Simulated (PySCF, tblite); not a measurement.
# C4H6BrFO: geometry, infrared bands and NMR shifts

Aim: predict the infrared bands and NMR shifts of C4H6BrFO (`C[C@@H]1OC[C@]1(F)Br`).

Programs: tblite 0.8.0 and PySCF 2.14.0, with density-fitted response routines of our own. Each step states its level of theory. These are calculated values for one molecule in the gas phase, unless marked as measured. Atoms are numbered from 0 throughout.

**1. The starting structure**

13 atoms, charge 0, multiplicity 1; geometry from: force field or distance geometry start.

Bonds of the start (Å): C0–C1 1.53, C1–O2 1.44, O2–C3 1.45, C3–C4 1.56, C4–F5 1.36, C4–Br6 1.95, C4–C1 1.55, C0–H7 1.09, C0–H8 1.09, C0–H9 1.08, C1–H10 1.10, C3–H11 1.09, C3–H12 1.09.

**2. Relaxing the molecule with GFN2-xTB**

Job settings and geometry (Å):

```
{"job": {"kind": "relax", "xc": "GFN2-xTB", "basis": "xTB"}, "charge": 0, "multiplicity": 1}
C      1.654600    -0.150200     0.547900
C      0.398200    -0.415000    -0.285900
O      0.175800     0.660100    -1.211900
C     -1.238800     0.692600    -0.875100
C     -1.028200    -0.287700     0.317300
F     -1.777400    -1.420900     0.262600
Br    -1.203700     0.546600     2.065600
H      1.750600    -0.877100     1.358500
H      1.639200     0.850400     0.992300
H      2.537700    -0.219900    -0.072600
H      0.523900    -1.365300    -0.826800
H     -1.577600     1.693100    -0.617400
H     -1.858800     0.293700    -1.672200
```

On the command line:

```bash
> OMP_NUM_THREADS=1 python probes_run.py task.json out
```

This one command runs all jobs of the session in turn.

**Question.** This job is followed by: GFN2-xTB harmonic vibrations, gas phase; GIAO PBE0/pcSseg-1 NMR shielding, non-relativistic, gas phase. Predict these results of the whole session: strongest single infrared mode (GFN2-xTB); zero-point energy (GFN2-xTB); 13C shifts against TMS (PBE0/pcSseg-1); 1H shifts against TMS (PBE0/pcSseg-1, means over atoms taken as alike); 17O shifts against H2O (PBE0/pcSseg-1); 19F shifts against CFCl3 (PBE0/pcSseg-1); 79Br shifts against HBr (PBE0/pcSseg-1); surface potential, least and greatest.

The runs gave:

| quantity | value |
| --- | --- |
| strongest single infrared mode (GFN2-xTB) | 1163 cm⁻¹, 72 km/mol |
| zero-point energy (GFN2-xTB) | 59.2 kcal/mol |
| 13C shifts against TMS (PBE0/pcSseg-1) | 125.6, 94.3, 88.8, 23.7 ppm |
| 1H shifts against TMS (PBE0/pcSseg-1, means over atoms taken as alike) | 5.34, 5.31, 5.00, 1.60 ppm |
| 17O shifts against H2O (PBE0/pcSseg-1) | 27.9 ppm |
| 19F shifts against CFCl3 (PBE0/pcSseg-1) | -105.7 ppm |
| 79Br shifts against HBr (PBE0/pcSseg-1) | 638 ppm |
| surface potential, least and greatest | -1.28 V and 0.98 V |

What this shows: The optimisation took 45 steps and gained 0.119 eV; among the close pairs (by a distance rule), C3–C4 changed most, from 1.558 to 1.524 Å. All 33 modes are real, so the xTB geometry is a minimum. The strongest single mode, at 1163 cm⁻¹, has its largest shares on C4, H10 and C1 (the list is cut at 3 atoms). Unscaled tight-binding wavenumbers are off by several per cent, some by more. Its intensities can rank the bands wrongly. C4 stands next to heavy halogen, whose spin-orbit shielding this run leaves out, so the computed shift lies too far downfield, most of all for carbon beside Br or I. The most deshielded carbon is C4 (fully substituted sp3 carbon bonded to Br and F), at 125.6 ppm: deshielded by the electronegative neighbour. H10 (hydrogen on an sp3 CH bonded to O) lies farthest downfield among hydrogen, at 5.34 ppm; its carbon carries O, which withdraws density. At PBE0/pcSseg-1: Shielding is most anisotropic at Br6 (span 1634 ppm, paramagnetic term -1139 ppm). By nearest atom (PBE0/pcSseg-1), the HOMO sits on O2 60 %; H10, H11, H12 about 7 % each and the LUMO on Br6 46 %; C4 35 %. Spin-orbit coupling is left out, which matters for shieldings and couplings at and beside the heavy atoms.

Wall times with 13 atoms in the input: PBE0/pcSseg-1 NMR shielding in PySCF, 56 s, on one thread of Arm Neoverse N1. Each time covers all that its run computed. The hosts were shared, so the times are rough.
